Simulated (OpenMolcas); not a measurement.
# CH6GaN (SMILES [CH3][GaH][NH2]): a chain of runs, part 2 of 3

OpenMolcas 26.06. The steps go on from the part before.

### Step 5. The energy along one coordinate at SC-NEVPT2(2,2)/ANO-RCC-VDZP (DKH2, RICD fitting, pt2 variant SC-NEVPT2) (run 4)

Input file step4.input:

```
* CH6GaN NEVPT2
>>> COPY $CurrDir/step2.RasOrb $Project.RasOrb
>>> ForEach K in (1, 2, 3, 4, 5, 6, 7, 8, 9)

&GATEWAY
 Coord
 $CurrDir/point$K.xyz
 Basis
 ANO-RCC-VDZP
 Group
 NoSym
 RICD

&SEWARD

&RASSCF
 FileOrb
 $Project.RasOrb
 Spin
 1
 Nactel
 2 0 0
 Inactive
 24
 Ras2
 2
 OrbListing
 Nothing
 OrbAppear
 Compact

&CASPT2
 SC-NEVPT2
 Frozen
 11
>>> EndDo
```

The run is started by

```console
$ export MOLCAS_MEM=1860
$ pymolcas step4.input > step4.log
```

Output:

```text
--- Start Module: gateway ---

                                              &GATEWAY

                       available to each process: 1.9 GB of memory, 1 thread

++    Symmetry information:
      ---------------------

                    Character Table for C1

                             E
                    a        1  x, y, xy, Rz, z, xz, Ry, yz, Rx, I
--

++    Basis set information:
      ----------------------

      Basis set label: C.ANO-RCC...3S2P1D.

      Electronic valence basis set:
      ------------------
      Associated Effective Charge   6.000000 au
      Associated Actual Charge      6.000000 au
      Nuclear Model: Point charge

      Shell  nPrim  nBasis  Cartesian Spherical Contaminant
         s      14       3        X
         p       9       2        X
         d       4       1                 X

      Basis set label: GA.ANO-RCC...5S4P2D.

      Electronic valence basis set:
      ------------------
      Associated Effective Charge  31.000000 au
      Associated Actual Charge     31.000000 au
      Nuclear Model: Point charge

      Shell  nPrim  nBasis  Cartesian Spherical Contaminant
         s      20       5        X
         p      17       4        X
         d      11       2                 X

      Basis set label: N.ANO-RCC...3S2P1D.

      Electronic valence basis set:
      ------------------
      Associated Effective Charge   7.000000 au
      Associated Actual Charge      7.000000 au
      Nuclear Model: Point charge

      Shell  nPrim  nBasis  Cartesian Spherical Contaminant
         s      14       3        X
         p       9       2        X
         d       4       1                 X

      Basis set label: H.ANO-RCC...2S1P.

      Electronic valence basis set:
      ------------------
      Associated Effective Charge   1.000000 au
      Associated Actual Charge      1.000000 au
      Nuclear Model: Point charge

      Shell  nPrim  nBasis  Cartesian Spherical Contaminant
         s       8       2        X
         p       4       1        X
--

++    Molecular structure info:
      -------------------------

                    ************************************************
                    **** Cartesian Coordinates / bohr, angstrom ****
                    ************************************************

     Center  Label                x              y              z                     x              y              z
        1      C1              -0.319197       1.598699      -2.220636             -0.168912       0.845995      -1.175110
        2      GA2              1.178411      -1.191671      -0.292360              0.623588      -0.630605      -0.154710
        3      N3               0.079346      -1.712668       2.922443              0.041988      -0.906305       1.546490
[... 5 lines of this table left out ...]
        9      H9              -1.249888      -0.661414       3.783024             -0.661412      -0.350005       2.001890

                    ***************************************
                    *    InterNuclear Distances / bohr    *
                    ***************************************

               1 C1            2 GA2           3 N3            4 H4            5 H5            6 H6
    1 C1       0.000000
    2 GA2      3.707727        0.000000
    3 N3       6.129865        3.437199        0.000000
    4 H4       2.065013        4.833305        7.450015        0.000000
[... 4 lines of this table left out ...]
    9 H9       6.482147        4.773526        1.900684        7.873984        7.880019        5.914095

               7 H7            8 H8            9 H9
    7 H7       0.000000
    8 H8       5.708384        0.000000
    9 H9       6.912983        3.146085        0.000000

                    *******************************************
                    *    InterNuclear Distances / angstrom    *
                    *******************************************

               1 C1            2 GA2           3 N3            4 H4            5 H5            6 H6
    1 C1       0.000000
    2 GA2      1.962045        0.000000
    3 N3       3.243785        1.818887        0.000000
    4 H4       1.092758        2.557675        3.942378        0.000000
[... 4 lines of this table left out ...]
    9 H9       3.430204        2.526041        1.005798        4.166733        4.169926        3.129604

               7 H7            8 H8            9 H9
    7 H7       0.000000
    8 H8       3.020747        0.000000
    9 H9       3.658193        1.664836        0.000000

                    **************************************
                    *    Valence Bond Angles / degree    *
                    **************************************
                          Atom centers                 Phi
                      4 H4       1 C1       5 H5       107.17
                      4 H4       1 C1       6 H6       108.46
                      5 H5       1 C1       6 H6       108.47
                      8 H8       3 N3       9 H9       111.72
--

            Nuclear Potential Energy            189.92135969 au

--- Stop Module: gateway /rc=_RC_ALL_IS_WELL_ ---
--- Module gateway spent 4 seconds ---

--- Start Module: seward ---

                                              &SEWARD

                       available to each process: 1.9 GB of memory, 1 thread

[... 122 lines left out ...]
                                         RASSCF iterations: Energy and convergence statistics
[... 23 lines left out ...]
      conf/sym  11     Coeff  Weight
[... 24 lines left out ...]
      Final state energy(ies):
[... 94 lines left out ...]
      Spin density orbitals for root   1 are written to the SPDORB.1 file
[... 93 lines left out ...]
      Reference energy:       -2038.0502200647
[... 16 lines left out ...]
      Total energy:           -2038.6586295958
[... 297 lines left out ...]
      Convergence after  9 iterations
[... 16 lines left out ...]
      Natural orbitals and occupation numbers for root  1
[... 23 lines left out ...]
::    RASSCF root number  1 Total energy:  -2038.05952349
[... 103 lines left out ...]
 ###    WARNING: User changed nr of frozen orbitals.                         ###
[... 84 lines left out ...]
      Total energy:           -2038.6655003065
[... 15 lines left out ...]
      Reference weight:           0.85722
[... 303 lines left out ...]
      Note: transformation to natural orbitals
[... 12 lines left out ...]
      *                                                    Final results                                                     *
[... 20 lines left out ...]
      Von Neumann Entropy (Root   1) =  0.12044
[... 148 lines left out ...]
      Imaginary shift                            0.00
[... 40 lines left out ...]
      Reference weight:           0.85716
[... 27 lines left out ...]
::    SC-NEVPT2 Root  1     Total energy:  -2038.65951408
[... 292 lines left out ...]
      printout of CI-coefficients larger than  0.05 for root  1
[... 12 lines left out ...]
++    Final optimization conditions:
[... 46 lines left out ...]
      Dipole Moment (debye):
[... 137 lines left out ...]
 Compute H0 matrices for state    1
[... 29 lines left out ...]
  FINAL SC-NEVPT2 RESULT:
[... 222 lines left out ...]
      Nuclear repulsion energy =  184.88714098
[... 91 lines left out ...]
      energy=   -2038.010545
[... 15 lines left out ...]
      RASSCF energy for state  1                  -2038.01054513
[... 101 lines left out ...]
      Natural orbitals for root   1 are written to the RASORB.1 file
[... 92 lines left out ...]
  FINAL PC-NEVPT2 RESULT:
[... 15 lines left out ...]
      Reference energy:       -2038.0105451269
[... 289 lines left out ...]
                                         RASSCF iterations: Energy and convergence statistics
[... 23 lines left out ...]
      conf/sym  11     Coeff  Weight
[... 24 lines left out ...]
      Final state energy(ies):
[... 93 lines left out ...]
      Spin density orbitals for root   1 are written to the SPDORB.1 file
[... 93 lines left out ...]
      Reference energy:       -2037.9801489217
[... 16 lines left out ...]
      Total energy:           -2038.5790638257
[... 297 lines left out ...]
      Convergence after  8 iterations
[... 16 lines left out ...]
      Natural orbitals and occupation numbers for root  1
[... 23 lines left out ...]
::    RASSCF root number  1 Total energy:  -2037.95618867
[... 102 lines left out ...]
 ###    WARNING: User changed nr of frozen orbitals.                         ###
[... 84 lines left out ...]
      Total energy:           -2038.5546467820
[... 15 lines left out ...]
      Reference weight:           0.85585
[... 303 lines left out ...]
      Note: transformation to natural orbitals
[... 12 lines left out ...]
      *                                                    Final results                                                     *
[... 20 lines left out ...]
      Von Neumann Entropy (Root   1) =  0.90293
[... 146 lines left out ...]
      Imaginary shift                            0.00
[... 40 lines left out ...]
      Reference weight:           0.85573
[... 27 lines left out ...]
::    SC-NEVPT2 Root  1     Total energy:  -2038.54040889
[... 292 lines left out ...]
      printout of CI-coefficients larger than  0.05 for root  1
[... 12 lines left out ...]
++    Final optimization conditions:
[... 46 lines left out ...]
      Dipole Moment (debye):
[... 11 lines left out ...]
      LoProp population analysis for root number:  1
      -----------------------------------------------

++    LoProp analysis:
      ----------------

++    Static properties:
      ------------------

      LoProp Charges per center

                   C1       GA2      N3       H4       H5       H6       H7       H8       H9
      Nuclear      6.0000  31.0000   7.0000   1.0000   1.0000   1.0000   1.0000   1.0000   1.0000
      Electronic  -6.5365 -30.4819  -7.7162  -0.8932  -0.8931  -0.9015  -1.0019  -0.7842  -0.7915

      Total       -0.5365   0.5181  -0.7162   0.1068   0.1069   0.0985  -0.0019   0.2158   0.2085
--

      Natural Bond Order analysis for root number:  1

++    Natural Bond Order analysis
      ---------------------------
      Based on LoProp computed density
      -------------------------------------------------------------------------------------
      Atom A       Atom B       Bond Order
      -------------------------------------------------------------------------------------
      NBO located      0.992 non-bonded electrons on atom C1
      NBO located      1.003 non-bonded electrons on atom GA2
      NBO located      0.996 non-bonded electrons on atom GA2
      NBO located      0.997 non-bonded electrons on atom GA2
      NBO located      0.998 non-bonded electrons on atom GA2
      NBO located      0.998 non-bonded electrons on atom GA2
      NBO located      0.999 non-bonded electrons on atom GA2
      NBO located      0.999 non-bonded electrons on atom GA2
      NBO located      1.000 non-bonded electrons on atom GA2
      NBO located      1.000 non-bonded electrons on atom GA2
      NBO located      1.000 non-bonded electrons on atom GA2
      NBO located      1.000 non-bonded electrons on atom GA2
      NBO located      1.000 non-bonded electrons on atom GA2
      NBO located      1.000 non-bonded electrons on atom GA2
      NBO located      0.997 non-bonded electrons on atom N3
      The remaining   12.423 electrons are to be considered as diffuse
--

--

      Average orbitals are written to the RASORB file
      Natural orbitals for root   1 are written to the RASORB.1 file
      Spin density orbitals for root   1 are written to the SPDORB.1 file

--- Stop Module: rasscf /rc=_RC_ALL_IS_WELL_ ---
--- Module rasscf spent 3 seconds ---

--- Start Module: caspt2 ---

                                              &CASPT2

                       available to each process: 1.9 GB of memory, 1 thread

 ###############################################################################
 ###    WARNING: User changed nr of frozen orbitals.                         ###
 ###############################################################################

++    Wave function specifications:
      -----------------------------

      Number of closed shell electrons          26
      Number of electrons in active shells       2
      Max number of holes in RAS1 space          0
      Max number of electrons in RAS3 space      0
      Number of inactive orbitals               13
      Number of active orbitals                  2
      Number of secondary orbitals              59
      Spin quantum number                      0.0
      State symmetry                             1
      Number of CSFs                             3
      Number of CASSCF root(s) available         1
      NEVPT2 state passed to geometry opt.       1
      A file JOBMIX will be created
      This is a CASSCF or RASSCF reference function
--

++    Orbital specifications:
      -----------------------

      Symmetry species                           1
                                                 a
      Frozen orbitals                           11
      Inactive orbitals                         13
      Active orbitals                            2
      Secondary orbitals                        59
      Deleted orbitals                           0
      Number of basis functions                 85
--

++    NEVPT2 specifications:
      ----------------------

      Type of calculation                        SS-NEVPT2
      Internal contraction for energies          partially and strongly contracted
                                                 (PC-NEVPT2 and SC-NEVPT2)
      Denominator threshold for SC-NEVPT2        1.00E-09
      Fock operator                              state-specific
      0th-order Hamiltonian                      DYALL
      IPEA shift                                 0.00
      Real shift                                 0.00
      Imaginary shift                            0.00
      The input orbitals will be transformed to quasi-canonical
--

--------------------------------------------------------------------------------
 Estimated memory requirements:
  POLY3 :                   250070
  RHS:                      594044
  SIGMA :                   572140
  PRPCTL:                        0
 Available workspace:    232486068

++ NEVPT2 computation for group   1

********************************************************************************
 Multi-State initialization phase begins for group   1
--------------------------------------------------------------------------------
********************************************************************************
 Compute H0 matrices for state    1
--------------------------------------------------------------------------------
--------------------------------------------------------------------------------
 H0 matrices have been computed.

********************************************************************************
  NEVPT2 EQUATION SOLUTION
--------------------------------------------------------------------------------

  Total nr of NEVPT2 parameters:
   Before reduction:      419060
   After  reduction:      410049

 Variance of |WF0>:       2.8173032889
-----------------------------------------------------------------------------------------------------------------------------

  FINAL PC-NEVPT2 RESULT:

      Reference energy:       -2037.9378668991
      E2 (Non-variational):      -0.5977862641
      E2 (Variational):          -0.5977862641
      Total energy:           -2038.5356531633
      Residual norm:              0.0000000000
      Reference weight:           0.85582

      Contributions to the PC-NEVPT2 correlation energy
      Active & Virtual Only:         -0.0000570711
      One Inactive Excited:          -0.0208538901
      Two Inactive Excited:          -0.5768753029

  FINAL SC-NEVPT2 RESULT:

      Reference energy:       -2037.9378668991
      E2 (Non-variational):      -0.5977827076
      E2 (Variational):          -0.5977827076
      Total energy:           -2038.5356496067
      Residual norm:              0.0000000000
      Reference weight:           0.85583

      Contributions to the SC-NEVPT2 correlation energy
      Active & Virtual only:         -0.0000570901
      One Inactive Excited:          -0.0208504695
      Two Inactive Excited:          -0.5768751480

   (Skip denominator check etc. with SC-NEVPT2 wavefunction)

   (Skipping property calculation,
    use PROP keyword to activate)
--

  Total SC-NEVPT2 energies:
::    SC-NEVPT2 Root  1     Total energy:  -2038.53564961

  A NEW JOBIPH FILE NAMED 'JOBMIX' IS PREPARED.
********************************************************************************
--- Stop Module: caspt2 /rc=_RC_ALL_IS_WELL_ ---

>>> END FOREACH

.##################.
.# Happy landing! #.
.##################.

    Timing: Wall=118.36 User=107.59 System=9.24
```

Run time: 2 min. Hardware: 1 thread of Intel Xeon Platinum 8259CL at 2.50GHz (Skylake/Cascade Lake), shared host; peak memory 0.24 GiB.

The scan, from its lowest point:

```csv
H7–Ga2 (Å),energy (kJ/mol)
1.410,18.0
1.566,0.0
1.723,15.7
1.958,66.2
2.271,144.2
2.663,226.9
3.133,291.0
3.759,328.4
4.699,340.9
```

[end of part 2 of 3]
